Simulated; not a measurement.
# Ta2Al3: from a guess to a relaxed structure, part 2 of 4

The task: take a trial cell of Ta2Al3 to zero force and stress.

DFT PBE, scalar-relativistic, plane waves, PAW. The steps go on from the part before.

## (3) Coarse relaxation

The input, input.yaml:

```yaml
crystal:
  lattice:
    - [3.7532619, 0.0, 0.0]
    - [-1.87663095, 3.25042015, 0.0]
    - [0.0, 0.0, 5.84923945]
  atoms:
    - { symbol: Ta, position: [0.33333333, 0.66666667, 0.25] }
    - { symbol: Ta, position: [0.66666667, 0.33333333, 0.75] }
    - { symbol: Al, position: [0.24999999, 0.24999999, 0.0] }
    - { symbol: Al, position: [0.75000001, 0.0, 0.0] }
    - { symbol: Al, position: [0.0, 0.75000001, 0.0] }
basis:
  ecutwfc: 420
kpoints:
  mp_grid: { grid: [6, 6, 4] }
hamiltonian:
  xc: pbe
scf:
  occupations: { method: gaussian, width: 0.1 }
  lower_state_search: "off"
output:
  forces: true
  stress: true
  eigenvalues: true
relax:
  adjacent_minimum: "off"
  f_tol: 0.04
  max_steps: 70
  cell: { stress_tol: 0.4 }
```

Run with:

```bash
> dft run input.yaml --threads 1 --pin off --max-ram 2560MiB --backend cpu --events-out ev --progress --plain --runs-dir out
```

What it wrote:

```text
Warning: RAYON_NUM_THREADS=1 ignored (pool sized by the plan → 1); use --threads N
Engine: dft, aarch64-unknown-linux-gnu
Pseudopotentials: kind: paw
Pseudopotential: Ta, paw, valence charge 13, recommended cutoff 420 eV (normal), Ta.paw
Pseudopotential: Al, paw, valence charge 3, recommended cutoff 420 eV (normal), Al.paw
Functional definition: PBE
  parameter kappa = 0.804
  parameter beta = 0.06672455060314922
  exchange = pbe_x(kappa = kappa, mu = beta*pi^2/3)
  correlation = pbe_c(beta = beta)
Crystal: 5 atoms, lattice volume = 71.359 Å³
Basis set: ecut = 420 eV, 1411 PW (Γ), exchange–correlation on 54×54×80 points (8 copies of the dense FFT grid, shifted against one another)
Bands: 23, of which v1, the nominal top of the filled ones, is band 18 counted from 1 (17 counted from 0)
Symmetry: 6 space group operations
Space group: P321 (ITA 150), of the structure as read, at distance tolerance 4.1e-5 Å
k-points: 24 of 144 (time reversal used)
Non-local potential: Ta, projectors of the file, l = 0: 3, l = 1: 2, l = 2: 2, l = 3: 1
Non-local potential: Al, projectors of the file, l = 0: 2, l = 1: 2, l = 2: 1
PAW form: soft (Blöchl's): semilocal exchange-correlation on the pseudo side does not see the compensation charge
PAW one-centre angular grid: Ta, 590 points (default); XC on 64 Gauss nodes
PAW one-centre angular grid: Al, 110 points (default); XC on 64 Gauss nodes
Initial density: superposition of atomic densities (neutral atoms: chi_scale 0, normalization atom), corrected by the library's trained network
Initial wavefunctions: pseudopotential atomic-orbital guess
Functional: x = pbe(κ = 0.804, μ = 0.2195149727645171), c = pbe(β = 0.06672455060314922)
SCF iter   1: F=—  HF=-21435.640762 eV  |F-HF|=—  |Δ(HF+E_count)|=         —  Δρ=2.70e-2  dr2=1.73e0  ethr=1.77e-3  ⟨swp⟩=8.1  Hψ=3384  notcnv=0
preconditioner: auto → Kerker (q_TF=auto, 2.423 Å⁻¹)  [metal: Δε(μ)=0.048 eV  Ē_g=5.303 eV  σ=0.100 eV  W_gap=0.26  n_scr=22 (ndim 8)  ℏωp=19.2 eV  f_vac=0.000  D(μ)=6.95/eV (n_scr^D=96)]
SCF iter   2: F=—  HF=-21435.415591 eV  |F-HF|=—  |Δ(HF+E_count)|=   2.25e-1  Δρ=1.53e-2  dr2=6.04e-1  ethr=1.77e-3  ⟨swp⟩=2.3  Hψ=849  notcnv=0  defer=9
SCF iter   3: F=—  HF=-21435.306995 eV  |F-HF|=—  |Δ(HF+E_count)|=   1.09e-1  Δρ=3.53e-3  dr2=9.60e-3  ethr=1.73e-3  ⟨swp⟩=2.9  Hψ=893  notcnv=0  defer=9
SCF iter   4: F=—  HF=-21435.304118 eV  |F-HF|=—  |Δ(HF+E_count)|=   2.88e-3  Δρ=1.21e-3  dr2=2.38e-3  ethr=2.74e-5  ⟨swp⟩=2.0  Hψ=945  notcnv=0  defer=9
SCF iter   5: F=—  HF=-21435.303681 eV  |F-HF|=—  |Δ(HF+E_count)|=   4.37e-4  Δρ=3.12e-4  dr2=7.59e-5  ethr=6.79e-6  ⟨swp⟩=2.0  Hψ=762  notcnv=0  defer=9
SCF iter   6: F=—  HF=-21435.303652 eV  |F-HF|=—  |Δ(HF+E_count)|=   2.95e-5  Δρ=8.29e-5  dr2=6.88e-6  ethr=2.17e-7  ⟨swp⟩=2.2  Hψ=802  notcnv=0  defer=9
SCF iter   7: F=—  HF=-21435.303651 eV  |F-HF|=—  |Δ(HF+E_count)|=   4.89e-7  Δρ=1.87e-5  dr2=4.73e-7  ethr=1.96e-8  ⟨swp⟩=2.5  Hψ=865  notcnv=0  defer=9
SCF iter   8: F=-21435.303651 eV  HF=-21435.303651 eV  |F-HF|=1.85e-9  |Δ(HF+E_count)|=   3.23e-9  Δρ=3.90e-6  dr2=1.77e-8  ethr=2.86e-10  ⟨swp⟩=9.2  Hψ=2940  notcnv=0
SCF 1 converged in 8 iterations: F = -21435.303651 eV  dr2 = 1.77e-8
relax step   1: F+E_penalty+E_count = -21435.30365117 eV  Δ(F+E_penalty+E_count) = +0.000e0 eV  max|allowed force component| = 2.997e1 eV/Å  Δτ_max = 0.0000 Å  P = +175.150 GPa  Ω = 71.359 Å³  (8 SCF iters, dr2 threshold 1.00e-7 eV, accepted)
Crystal: 5 atoms, lattice volume = 77.711 Å³
Basis set: ecut = 420 eV, 1509 PW (Γ), exchange–correlation on 54×54×80 points (8 copies of the dense FFT grid, shifted against one another)
Initial density: handed on by an earlier stage of this run
Initial wavefunctions: those handed on with the density
SCF iter   1: F=—  HF=-21454.774776 eV  |F-HF|=—  |Δ(HF+E_count)|=         —  Δρ=3.71e-2  dr2=2.95e0  ethr=3.10e-3  ⟨swp⟩=7.4  Hψ=2879  notcnv=0
preconditioner: auto → Kerker (q_TF=auto, 2.389 Å⁻¹)  [metal: Δε(μ)=0.025 eV  Ē_g=4.980 eV  σ=0.100 eV  W_gap=0.14  n_scr=22 (ndim 8)  ℏωp=18.4 eV  f_vac=0.000  D(μ)=3.70/eV (n_scr^D=34)]
SCF iter   2: F=—  HF=-21454.386032 eV  |F-HF|=—  |Δ(HF+E_count)|=   3.89e-1  Δρ=2.12e-2  dr2=1.05e0  ethr=3.10e-3  ⟨swp⟩=2.0  Hψ=811  notcnv=0  defer=9
SCF iter   3: F=—  HF=-21454.194314 eV  |F-HF|=—  |Δ(HF+E_count)|=   1.92e-1  Δρ=3.34e-3  dr2=3.20e-2  ethr=3.01e-3  ⟨swp⟩=2.0  Hψ=795  notcnv=0  defer=11
SCF iter   4: F=—  HF=-21454.188521 eV  |F-HF|=—  |Δ(HF+E_count)|=   5.79e-3  Δρ=9.25e-4  dr2=6.46e-4  ethr=9.14e-5  ⟨swp⟩=2.0  Hψ=924  notcnv=0  defer=15
SCF iter   5: F=—  HF=-21454.188498 eV  |F-HF|=—  |Δ(HF+E_count)|=   2.29e-5  Δρ=2.58e-4  dr2=8.13e-5  ethr=1.85e-6  ⟨swp⟩=2.5  Hψ=745  notcnv=0  defer=15
SCF iter   6: F=—  HF=-21454.188352 eV  |F-HF|=—  |Δ(HF+E_count)|=   1.47e-4  Δρ=6.44e-5  dr2=4.69e-6  ethr=2.32e-7  ⟨swp⟩=2.0  Hψ=674  notcnv=0  defer=15
SCF iter   7: F=—  HF=-21454.188351 eV  |F-HF|=—  |Δ(HF+E_count)|=   1.65e-7  Δρ=2.03e-5  dr2=5.39e-7  ethr=1.43e-9  ⟨swp⟩=10.2  Hψ=2896  notcnv=0
SCF iter   8: F=-21454.188351 eV  HF=-21454.188351 eV  |F-HF|=4.65e-9  |Δ(HF+E_count)|=   7.96e-8  Δρ=4.33e-6  dr2=1.75e-8  ethr=1.43e-9  ⟨swp⟩=4.3  Hψ=1743  notcnv=0
SCF 2 converged in 8 iterations: F = -21454.188351 eV  dr2 = 1.75e-8
relax step   2: F+E_penalty+E_count = -21454.18835126 eV  Δ(F+E_penalty+E_count) = -1.888e1 eV  max|allowed force component| = 1.763e1 eV/Å  Δτ_max = 0.1950 Å  P = +97.984 GPa  Ω = 77.711 Å³  energy of the carried Pulay correction = -2.990e-3 eV  (8 SCF iters, dr2 threshold 5.00e-7 eV, accepted)
Crystal: 5 atoms, lattice volume = 82.729 Å³
Basis set: ecut = 420 eV, 1665 PW (Γ), exchange–correlation on 54×54×80 points (8 copies of the dense FFT grid, shifted against one another)
SCF iter   1: F=—  HF=-21465.347607 eV  |F-HF|=—  |Δ(HF+E_count)|=         —  Δρ=3.34e-2  dr2=3.84e0  ethr=3.10e-3  ⟨swp⟩=7.5  Hψ=3067  notcnv=0
preconditioner: auto → Kerker (q_TF=auto, 2.364 Å⁻¹)  [metal: Δε(μ)=0.051 eV  Ē_g=4.876 eV  σ=0.100 eV  W_gap=0.27  n_scr=22 (ndim 8)  ℏωp=17.8 eV  f_vac=0.000  D(μ)=4.17/eV (n_scr^D=34)]
SCF iter   2: F=—  HF=-21464.923349 eV  |F-HF|=—  |Δ(HF+E_count)|=   4.24e-1  Δρ=1.92e-2  dr2=1.39e0  ethr=3.10e-3  ⟨swp⟩=1.9  Hψ=789  notcnv=0  defer=3
SCF iter   3: F=—  HF=-21464.698445 eV  |F-HF|=—  |Δ(HF+E_count)|=   2.25e-1  Δρ=2.85e-3  dr2=2.04e-2  ethr=3.10e-3  ⟨swp⟩=2.0  Hψ=807  notcnv=0  defer=6
SCF iter   4: F=—  HF=-21464.694048 eV  |F-HF|=—  |Δ(HF+E_count)|=   4.40e-3  Δρ=7.23e-4  dr2=5.23e-4  ethr=5.83e-5  ⟨swp⟩=2.2  Hψ=949  notcnv=0  defer=15
SCF iter   5: F=—  HF=-21464.693987 eV  |F-HF|=—  |Δ(HF+E_count)|=   6.15e-5  Δρ=1.68e-4  dr2=3.99e-5  ethr=1.49e-6  ⟨swp⟩=2.2  Hψ=699  notcnv=0  defer=15
SCF iter   6: F=—  HF=-21464.693996 eV  |F-HF|=—  |Δ(HF+E_count)|=   9.34e-6  Δρ=4.27e-5  dr2=2.12e-6  ethr=1.14e-7  ⟨swp⟩=2.1  Hψ=701  notcnv=0  defer=15
SCF iter   7: F=-21464.693996 eV  HF=-21464.693996 eV  |F-HF|=5.83e-8  |Δ(HF+E_count)|=   1.54e-7  Δρ=1.08e-5  dr2=1.74e-7  ethr=1.43e-9  ⟨swp⟩=9.1  Hψ=2580  notcnv=0
SCF 3 converged in 7 iterations: F = -21464.693996 eV  dr2 = 1.74e-7
relax step   3: F+E_penalty+E_count = -21464.69399611 eV  Δ(F+E_penalty+E_count) = -1.051e1 eV  max|allowed force component| = 8.133e0 eV/Å  Δτ_max = 0.1921 Å  P = +50.080 GPa  Ω = 82.729 Å³  energy of the carried Pulay correction = -5.178e-3 eV  (7 SCF iters, dr2 threshold 5.00e-7 eV, accepted)
[... from here on, the SCF cycles and remarks between the steps are left out ...]
relax step   4: F+E_penalty+E_count = -21469.21204967 eV  Δ(F+E_penalty+E_count) = -4.518e0 eV  max|allowed force component| = 3.359e0 eV/Å  Δτ_max = 0.1943 Å  P = +27.635 GPa  Ω = 86.572 Å³  energy of the carried Pulay correction = -6.760e-3 eV  (7 SCF iters, dr2 threshold 5.00e-7 eV, accepted)
relax step   5: F+E_penalty+E_count = -21471.11270048 eV  Δ(F+E_penalty+E_count) = -1.901e0 eV  max|allowed force component| = 5.852e-1 eV/Å  Δτ_max = 0.1776 Å  P = +16.699 GPa  Ω = 90.628 Å³  energy of the carried Pulay correction = -8.351e-3 eV  (8 SCF iters, dr2 threshold 5.00e-7 eV, accepted)
relax step   6: F+E_penalty+E_count = -21472.06855307 eV  Δ(F+E_penalty+E_count) = -9.559e-1 eV  max|allowed force component| = 7.601e-1 eV/Å  Δτ_max = 0.0617 Å  P = +7.209 GPa  Ω = 96.003 Å³  energy of the carried Pulay correction = -1.034e-2 eV  (6 SCF iters, dr2 threshold 5.00e-7 eV, accepted)
relax step   7: F+E_penalty+E_count = -21472.87701246 eV  Δ(F+E_penalty+E_count) = -8.085e-1 eV  max|allowed force component| = 1.796e0 eV/Å  Δτ_max = 0.1043 Å  P = +1.688 GPa  Ω = 98.789 Å³  energy of the carried Pulay correction = -1.132e-2 eV  (6 SCF iters, dr2 threshold 5.00e-7 eV, accepted)
relax step   8: F+E_penalty+E_count = -21473.70818255 eV  Δ(F+E_penalty+E_count) = -8.312e-1 eV  max|allowed force component| = 1.998e0 eV/Å  Δτ_max = 0.1330 Å  P = -1.269 GPa  Ω = 99.123 Å³  energy of the carried Pulay correction = -1.144e-2 eV  (6 SCF iters, dr2 threshold 5.00e-7 eV, accepted)
relax step   9: F+E_penalty+E_count = -21474.56076197 eV  Δ(F+E_penalty+E_count) = -8.526e-1 eV  max|allowed force component| = 2.056e0 eV/Å  Δτ_max = 0.1490 Å  P = -2.189 GPa  Ω = 97.589 Å³  energy of the carried Pulay correction = -1.091e-2 eV  (6 SCF iters, dr2 threshold 5.00e-7 eV, accepted)
relax step  10: F+E_penalty+E_count = -21475.15767020 eV  Δ(F+E_penalty+E_count) = -5.969e-1 eV  max|allowed force component| = 8.783e-1 eV/Å  Δτ_max = 0.1662 Å  P = -0.399 GPa  Ω = 94.737 Å³  energy of the carried Pulay correction = -9.884e-3 eV  (6 SCF iters, dr2 threshold 5.00e-7 eV, accepted)
relax step  11: F+E_penalty+E_count = -21475.18586283 eV  Δ(F+E_penalty+E_count) = -2.819e-2 eV  max|allowed force component| = 3.706e-1 eV/Å  Δτ_max = 0.0673 Å  P = -1.656 GPa  Ω = 97.172 Å³  energy of the carried Pulay correction = -1.076e-2 eV  (6 SCF iters, dr2 threshold 5.00e-7 eV, accepted)
relax step  12: F+E_penalty+E_count = -21474.93811746 eV  Δ(F+E_penalty+E_count) = +2.477e-1 eV  max|allowed force component| = 6.840e-1 eV/Å  Δτ_max = 0.0512 Å  P = +11.650 GPa  Ω = 87.802 Å³  energy of the carried Pulay correction = -7.251e-3 eV  (6 SCF iters, dr2 threshold 5.00e-7 eV, rejected (line search))
relax step  13: F+E_penalty+E_count = -21475.22792287 eV  Δ(F+E_penalty+E_count) = -4.206e-2 eV  max|allowed force component| = 3.583e-2 eV/Å  Δτ_max = 0.0394 Å  P = +0.012 GPa  Ω = 94.917 Å³  energy of the carried Pulay correction = -9.950e-3 eV  (8 SCF iters, accepted)
relax step  14: F+E_penalty+E_count = -21475.43095466 eV  Δ(F+E_penalty+E_count) = -2.030e-1 eV  max|allowed force component| = 3.514e-2 eV/Å  Δτ_max = 0.0000 Å  P = +1.578 GPa  Ω = 94.917 Å³  stress off target by 2.41e0 GPa  SCF on the basis re-selected at this cell (its energy is not comparable with the rows above)  (6 SCF iters)
relax step  15: F+E_penalty+E_count = -21475.44631810 eV  Δ(F+E_penalty+E_count) = -1.536e-2 eV  max|allowed force component| = 4.459e-2 eV/Å  Δτ_max = 0.0070 Å  P = +0.721 GPa  Ω = 96.253 Å³  energy of the carried Pulay correction = -4.857e-4 eV  (6 SCF iters, dr2 threshold 5.00e-7 eV, accepted)
relax step  16: F+E_penalty+E_count = -21475.44920742 eV  Δ(F+E_penalty+E_count) = -2.889e-3 eV  max|allowed force component| = 9.571e-3 eV/Å  Δτ_max = 0.0041 Å  P = -0.134 GPa  Ω = 96.763 Å³  energy of the carried Pulay correction = -6.788e-4 eV  (6 SCF iters, dr2 threshold 5.00e-7 eV, accepted)
iter 1 solved again at ethr=8.31e-8 eV; its pass at ethr=3.10e-3 eV (dr2=2.91e-5 eV) is discarded
SCF iter   1: F=—  HF=-21475.449839 eV  |F-HF|=—  |Δ(HF+E_count)|=         —  Δρ=1.71e-4  dr2=7.18e-7  ethr=8.31e-8  ⟨swp⟩=3.4  Hψ=4260  notcnv=0
preconditioner: auto → Kerker (q_TF=auto, 2.303 Å⁻¹)  [metal: Δε(μ)=0.006 eV  Ē_g=4.686 eV  σ=0.100 eV  W_gap=0.04  n_scr=20 (ndim 8)  ℏωp=16.5 eV  f_vac=0.000  D(μ)=2.97/eV (n_scr^D=20)]
SCF iter   2: F=—  HF=-21475.449943 eV  |F-HF|=—  |Δ(HF+E_count)|=   1.04e-4  Δρ=8.69e-5  dr2=1.81e-7  ethr=2.05e-9  ⟨swp⟩=2.0  Hψ=776  notcnv=0
SCF iter   3: F=—  HF=-21475.449979 eV  |F-HF|=—  |Δ(HF+E_count)|=   3.63e-5  Δρ=3.21e-6  dr2=3.77e-9  ethr=5.16e-10  ⟨swp⟩=1.1  Hψ=554  notcnv=0
iter 4 did not close the SCF: its close was put off for the readings that it lacked (scf_convergence_deferred on its scf_iter line)
SCF iter   4: F=-21475.449979 eV  HF=-21475.449979 eV  |F-HF|=2.18e-10  |Δ(HF+E_count)|=   3.86e-8  Δρ=7.65e-7  dr2=1.09e-9  ethr=1.08e-11  ⟨swp⟩=2.2  Hψ=740  notcnv=0
iter 5 did not close the SCF: its close was put off for the readings that it lacked (scf_convergence_deferred on its scf_iter line)
SCF iter   5: F=-21475.449979 eV  HF=-21475.449979 eV  |F-HF|=1.09e-11  |Δ(HF+E_count)|=  4.04e-10  Δρ=2.35e-7  dr2=9.68e-11  ethr=3.10e-12  ⟨swp⟩=2.0  Hψ=742  notcnv=0
SCF iter   6: F=-21475.449979 eV  HF=-21475.449979 eV  |F-HF|=3.64e-12  |Δ(HF+E_count)|=  3.64e-11  Δρ=1.39e-7  dr2=2.05e-11  ethr=1.00e-12  ⟨swp⟩=2.4  Hψ=1487  notcnv=0
SCF 17 converged in 6 iterations: F = -21475.449979 eV  dr2 = 2.05e-11
relax step  17: F+E_penalty+E_count = -21475.44997887 eV  Δ(F+E_penalty+E_count) = -7.714e-4 eV  max|allowed force component| = 9.375e-3 eV/Å  Δτ_max = 0.0000 Å  P = -0.130 GPa  Ω = 96.763 Å³  stress off target by 2.29e-1 GPa  SCF on the basis re-selected at this cell (its energy is not comparable with the rows above)  (6 SCF iters)
basis re-selected at this cell: Δ(F+E_penalty+E_count) = -7.714e-4 eV, ΔP = +0.004 GPa vs the last step (what re-selecting the basis moved, of the pressure what is left beyond the Pulay correction that the steps carried, after the strain that the cell walked since its last selection, with what the two solves' SCF thresholds leave and, on support functions, any second-order correction that the steps lacked; it is no measure of the basis error at this ecutwfc). This SCF's stress stands 2.29e-1 GPa from its target on what of the cell is left free (relax.cell.stress_tol is 4.00e-1 GPa) and its largest allowed force component is 9.38e-3 eV/Å (relax.f_tol is 4.00e-2 eV/Å): within both
SCF converged after 6 iterations
Free energy (F): -21475.449979 eV
Harris-Foulkes:  -21475.449979 eV  (|F-HF|=3.64e-12)
Internal energy: -21475.435141 eV  (E = F + TS)
E sigma→0 (E₀):  -21475.442560 eV
Entropy (-TS):   -0.014838 eV (-2.968 meV/atom)
Fermi energy:    10.257244 eV
--- Per-component energies (eV) ---
  E_band       = -368.230960
  E_kinetic    = 797.097596
  E_local      = -2143.751184  (includes V_loc(G=0)·N_el)
  E_nonlocal   = 61.953629
  E_hartree    = 822.445678
  E_xc         = -553.660539
  E_vxc        = -491.620374  (∫ρ·V_xc dr)
  E_paw        = -18195.463350  (= ΣΔE_a)
  E_vpaw       = -236.802157  (= ΣTr[D̂ρ^β])
  E_aug_tail   = 0.000277  (compensation charges beyond the density's cutoff)
  E_ewald      = -2264.057248
  E_smearing   = -0.014838  (= −TS)
  E_closure    = 0.000000  (closes the sum)
  Σ components = -21475.449979   (vs F -21475.449979, Δ=0.00e0)
--- Forces (eV/Å), atoms counted from 1 ---
  atom   1  Ta    -0.00000000     0.00000000     0.00183741
  atom   2  Ta    -0.00000000    -0.00000000    -0.00183741
  atom   3  Al     0.00468754     0.00811906     0.00000000
  atom   4  Al    -0.00937508     0.00000000    -0.00000000
  atom   5  Al     0.00468754    -0.00811906     0.00000000
  max |Σ_I F_I| component: 1.15e-16 eV/Å
--- Stress (GPa, compression-positive) ---
       -0.080938      -0.000000       0.000000
       -0.000000      -0.080938       0.000000
        0.000000       0.000000      -0.228788
  P = ⅓ Tr σ = -0.1302 GPa (-1.302 kbar)
--- Band table (eV; the first three rows and the last of 24) ---
  k-point 0: bands = ["-56.9850", "-56.9016", "-23.7039", "-23.7039", "-23.6817", "-23.5317", "-23.1369", "-23.1369", "0.9231", "7.1569", "7.5338", "8.6723", "8.6723", "8.8938", "8.8938", "8.9061", "9.0776", "9.0776", "9.6370", "11.7911", "11.7911", "12.2289", "12.2289"]
  k-point 1: bands = ["-56.9850", "-56.9016", "-23.7035", "-23.7035", "-23.6854", "-23.5336", "-23.1368", "-23.1368", "1.4001", "6.0462", "7.8137", "7.8137", "7.8302", "8.8147", "8.8754", "8.8754", "10.0753", "10.0755", "10.6958", "11.0020", "11.0025", "13.0817", "13.0825"]
  k-point 2: bands = ["-56.9850", "-56.9015", "-23.7032", "-23.7032", "-23.6892", "-23.5355", "-23.1367", "-23.1367", "2.1634", "4.5899", "7.3830", "7.3830", "9.1629", "9.1629", "9.1943", "9.6508", "10.0097", "10.0097", "10.1598", "10.7553", "10.7553", "10.9516", "14.6046"]
  k-point 23: bands = ["-56.9434", "-56.9434", "-23.7708", "-23.6125", "-23.6125", "-23.4235", "-23.4235", "-23.0642", "4.3483", "4.3483", "4.4455", "7.1250", "7.1250", "8.0836", "9.9157", "10.2599", "10.3954", "10.3954", "10.5774", "10.5774", "12.3113", "12.3113", "13.0480"]
--- Relaxed structure (15 steps of the walk, 14 accepted, 2 SCFs on fresh bases) ---
  F+E_penalty+E_count = -21475.44997887 eV   max|allowed force component| = 9.375e-3 eV/Å   (the final SCF, on the basis selected at the relaxed cell)
  cell:  # Å, volume = 96.7628 Å³
    - [4.909497222742869, -2.454363536555476e-33, 5.63487013126346e-33]
    - [-2.4547486113714343, 4.2517493147044725, 2.1683234982539846e-18]
    - [1.5390460996670623e-33, 3.9019704395929225e-18, 4.635576113373869]
  atoms:
    - { symbol: Ta, position: [0.3333333333333334, 0.6666666666666667, 0.4999712161977022] }
    - { symbol: Ta, position: [0.6666666666666667, 0.3333333333333334, 0.500028783802298] }
    - { symbol: Al, position: [0.3442029382592825, 0.3442029382592825, 2.841739156067163e-18] }
    - { symbol: Al, position: [0.6557970617407175, 1.2008071693356548e-18, 1.423547925480923e-18] }
    - { symbol: Al, position: [-1.4321700206519445e-37, 0.6557970617407175, 5.356694894682453e-21] }
```

Run time: 80 s. Hardware: 1 thread of Arm Neoverse V1, shared host; peak memory 0.36 GiB.

Relaxation path:

```
step  E - E(step 1) (eV/cell)  largest force component (eV/Å)  pressure (GPa)  volume (Å³)
   1                   0.0000                         29.9675          175.15        71.36
   2                 -18.8847                         17.6329           97.98        77.71
   3                 -29.3903                          8.1335           50.08        82.73
   4                 -33.9084                          3.3586           27.63        86.57
   5                 -35.8090                          0.5852           16.70        90.63
   6                 -36.7649                          0.7601            7.21        96.00
   7                 -37.5734                          1.7961            1.69        98.79
   8                 -38.4045                          1.9977           -1.27        99.12
   9                 -39.2571                          2.0563           -2.19        97.59
  10                 -39.8540                          0.8783           -0.40        94.74
  11                 -39.8822                          0.3706           -1.66        97.17
  12                 -39.6345                          0.6840           11.65        87.80
  13                 -39.9243                          0.0358            0.01        94.92
  14                 -40.1273                          0.0351            1.58        94.92
  15                 -40.1427                          0.0446            0.72        96.25
  16                 -40.1456                          0.0096           -0.13        96.76
  17                 -40.1463                          0.0094           -0.13        96.76
```

Step 1 is the start. Steps 14, 17 each repeat the geometry before them on a plane-wave basis chosen anew, so the energy can jump there without any move. Step 12 was tried and not accepted.

|  | before | after | change |
| --- | --- | --- | --- |
| a (Å) | 3.753 | 4.909 | +30.8 % |
| b (Å) | 3.753 | 4.909 | +30.8 % |
| c (Å) | 5.849 | 4.636 | -20.7 % |
| volume (Å³/atom) | 14.27 | 19.35 | +35.6 % |
| shortest distance (Å) | 1.625 | 2.789 | +71.6 % |
| space group (0.01 Å) | P321 | P-62m | changed |

(Part 2 of 4 ends here.)
